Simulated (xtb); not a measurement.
**C2H2F6O2OsP2 (cis,cis,trans-Os(PF3)2H2(CO)2): GFN0-xTB**

Aim: a structure relaxation of C2H2F6O2OsP2 (cis,cis,trans-Os(PF3)2H2(CO)2). 

The calculation is run with xtb 6.7.1 later snapshot.

3 further runs of the same task are left out: 3 set aside as unsound or not needed.

## 1. The molecule

C2H2F6O2OsP2: 15 atoms, total charge 0, spin state singlet. SMILES: `[H][Os]([H])(<-[C-]#[O+])(<-[C-]#[O+])(<-[P](F)(F)F)<-[P](F)(F)F`. All atoms were displaced at random from a relaxed shape. The run starts from this shape.

Bond lengths: Os1–P2 2.246 Å, P2–F3 1.676 Å, P2–F4 1.564 Å, P2–F5 1.553 Å, Os1–P6 2.218 Å, P6–F7 1.638 Å, P6–F8 1.518 Å, P6–F9 1.544 Å, Os1–C11 2.034 Å, C11–O12 1.159 Å, Os1–C14 1.801 Å, C14–O15 1.153 Å, Os1–H10 1.612 Å, Os1–H13 1.609 Å. Some angles: Os1–P2–F3 122.8°, Os1–P2–F4 120.3°, Os1–P2–F5 121.8°, F3–P2–F4 94.6°, F3–P2–F5 99.6°, F4–P2–F5 90.3°, P2–Os1–P6 174.3°, P2–Os1–C11 91.4°, P2–Os1–C14 93.4°, P6–Os1–C11 90.0°.

## 2. A geometry optimisation at GFN0-xTB

start.xyz

```xyz
15

Os     0.212410     0.076300    -0.005110
P      0.233320     0.200650     2.236850
F      0.113280     1.652590     3.065900
F      1.475700    -0.301910     3.043890
F     -0.700540    -0.677100     3.113920
P      0.268840     0.158710    -2.221080
F     -0.200540     1.486090    -3.058540
F     -0.686630    -0.663710    -3.067540
F      1.516260    -0.025290    -3.112340
H      1.800790     0.351710     0.002640
C     -1.809220     0.296300    -0.049470
O     -2.958960     0.240290     0.089170
H      0.259840     1.684150    -0.034160
C      0.258970    -1.724160    -0.012660
O      0.355200    -2.873270    -0.000630
```

Launch:

```
$ xtb start.xyz --gfn0 --opt vtight > start.out
```

The log of the run:

```text
* xtb version 6.7.1
[...]
[WARNING] Please study the warnings concerning your input carefully
-1- prog_main_parseArguments: The use of '--gfn0' is discouraged, please use '--gfn 0' next time
########################################################################
[...]
          :  # basis functions                  74          :
[...]
          :  # electrons                        82          :
[...]
 Zeroth order Hamiltonian       ...        0 min,  0.001 sec ( 15.210%)
[...]
   *** GEOMETRY OPTIMIZATION CONVERGED AFTER 20 ITERATIONS ***
[...]
         ::                     SUMMARY                     ::
         :::::::::::::::::::::::::::::::::::::::::::::::::::::
         :: total energy             -43.338722090361 Eh    ::
         :: gradient norm              0.000064875041 Eh/a0 ::
         :: HOMO-LUMO gap              3.780425450700 eV    ::
         ::.................................................::
         :: H0 energy                -43.381371824941 Eh    ::
         :: repulsion energy           0.295339718511 Eh    ::
         :: electrostat energy        -0.221462360638 Eh    ::
         :: -> Gsolv                   0.000000000000 Eh    ::
         ::    -> Gsasa                0.000000000000 Eh    ::
         ::    -> Gshift               0.000000000000 Eh    ::
         :: dispersion energy         -0.007415874435 Eh    ::
         :: short-range corr.         -0.023811748859 Eh    ::
         :: add. restraining           0.000000000000 Eh    ::
         :: total charge               0.000000000000 e     ::
         :::::::::::::::::::::::::::::::::::::::::::::::::::::
[...]
        41        2.0000           -0.3763056             -10.2398 (HOMO)
        42                         -0.2373775              -6.4594 (LUMO)
[...]
     #   Z          covCN         q      C6AA      α(0)
     1  76          5.707     0.270   279.862    27.701
     2  15          3.220     0.400   146.998    21.725
     3   9          0.741    -0.170    10.981     3.818
     4   9          0.741    -0.169    10.970     3.816
     5   9          0.741    -0.161    10.896     3.803
     6  15          3.220     0.400   146.997    21.725
     7   9          0.741    -0.169    10.974     3.816
     8   9          0.741    -0.161    10.896     3.803
     9   9          0.741    -0.169    10.977     3.817
    10   1          0.951     0.057     2.227     2.333
    11   6          1.805     0.163    27.737     8.501
    12   8          0.857    -0.255    18.929     5.838
    13   1          0.951     0.057     2.226     2.332
    14   6          1.805     0.163    27.737     8.501
[...]
          | TOTAL ENERGY              -43.338722090361 Eh   |
          | GRADIENT NORM               0.000064875041 Eh/α |
          | HOMO-LUMO GAP               3.780425450700 eV   |
           -------------------------------------------------
[...]
```

Standard error:

```text
normal termination of xtb
```

It also wrote xtbopt.xyz:

```text
15
 energy: -43.338722090361 gnorm: 0.000064875041 xtb: 6.7.1
Os           0.21603206889137        0.20552833193943       -0.00235500785438
P            0.26163320258312        0.21739733451165        2.26123480193592
F            0.08235553436103        1.51407199129699        3.12490654960961
F            1.49561911297466       -0.27101700632155        3.09693323515062
F           -0.75615594355176       -0.60253861911684        3.12810613745323
P            0.20908588470024        0.22937407040870       -2.26633587104018
F           -0.20036883977442        1.48419384889464       -3.11343390903621
F           -0.68590161985914       -0.73974252584977       -3.11463177068065
F            1.48308648024778       -0.04893207284639       -3.13751308975625
H            1.83875912421686        0.24554207534293       -0.01948782825093
C           -1.71324911626089        0.20220121651411        0.01773250406572
O           -2.83766767568191        0.18795385051536        0.02968109309325
H            0.21789025828358        1.82878026072641        0.00084946978038
C            0.25790057447372       -1.72345531039815       -0.00627138970817
O            0.26970095439572       -2.84800744561781       -0.00857492476142
```

Run time: 0.22 s. Hardware: 1 thread of Arm Neoverse N1, shared host.

Steps, from the record of the run:

```tsv
step	energy from the first frame kept (eV)
0	0.0000
1	-0.6331
2	-0.6518
3	-0.7895
4	-0.8405
5	-0.8323
6	-0.7981
7	-0.8840
8	-0.8815
9	-0.8903
10	-0.8906
11	-0.8923
12	-0.8928
13	-0.8928
14	-0.8932
15	-0.8932
16	-0.8933
17	-0.8933
18	-0.8933
19	-0.8933
```

After the run. Bond lengths: Os1–P2 2.264 Å, P2–F3 1.568 Å, P2–F4 1.568 Å, P2–F5 1.568 Å, Os1–P6 2.264 Å, P6–F7 1.568 Å, P6–F8 1.568 Å, P6–F9 1.568 Å, Os1–C11 1.929 Å, C11–O12 1.125 Å, Os1–C14 1.929 Å, C14–O15 1.125 Å, Os1–H10 1.623 Å, Os1–H13 1.623 Å. Some angles: Os1–P2–F3 123.5°, Os1–P2–F4 123.2°, Os1–P2–F5 122.5°, F3–P2–F4 93.1°, F3–P2–F5 93.1°, F4–P2–F5 93.1°, P2–Os1–P6 178.7°, P2–Os1–C11 90.6°, P2–Os1–C14 90.4°, P6–Os1–C11 90.4°.

## 3. Summary of results

Level: GFN0-xTB.

| quantity | value |
| --- | --- |
| total energy at the end | -43.33872 Eh |
| dipole moment | 6.66 D |
| HOMO energy | -10.24 eV |
| LUMO energy | -6.46 eV |
| HOMO–LUMO gap | 3.78 eV |
| dispersion energy | -19.47 kJ/mol |
| mean polarisability (D4 model) | 127.4 bohr³ |

In words: At the final geometry: Bond lengths: Os1–P2 2.264 Å, P2–F3 1.568 Å, P2–F4 1.568 Å, P2–F5 1.568 Å, Os1–P6 2.264 Å, P6–F7 1.568 Å, P6–F8 1.568 Å, P6–F9 1.568 Å, Os1–C11 1.929 Å, C11–O12 1.125 Å, Os1–C14 1.929 Å, C14–O15 1.125 Å, Os1–H10 1.623 Å, Os1–H13 1.623 Å. Some angles: Os1–P2–F3 123.5°, Os1–P2–F4 123.2°, Os1–P2–F5 122.5°, F3–P2–F4 93.1°, F3–P2–F5 93.1°, F4–P2–F5 93.1°, P2–Os1–P6 178.7°, P2–Os1–C11 90.6°, P2–Os1–C14 90.4°, P6–Os1–C11 90.4°. The optimisation took 20 steps and changed the energy by -0.893 eV.
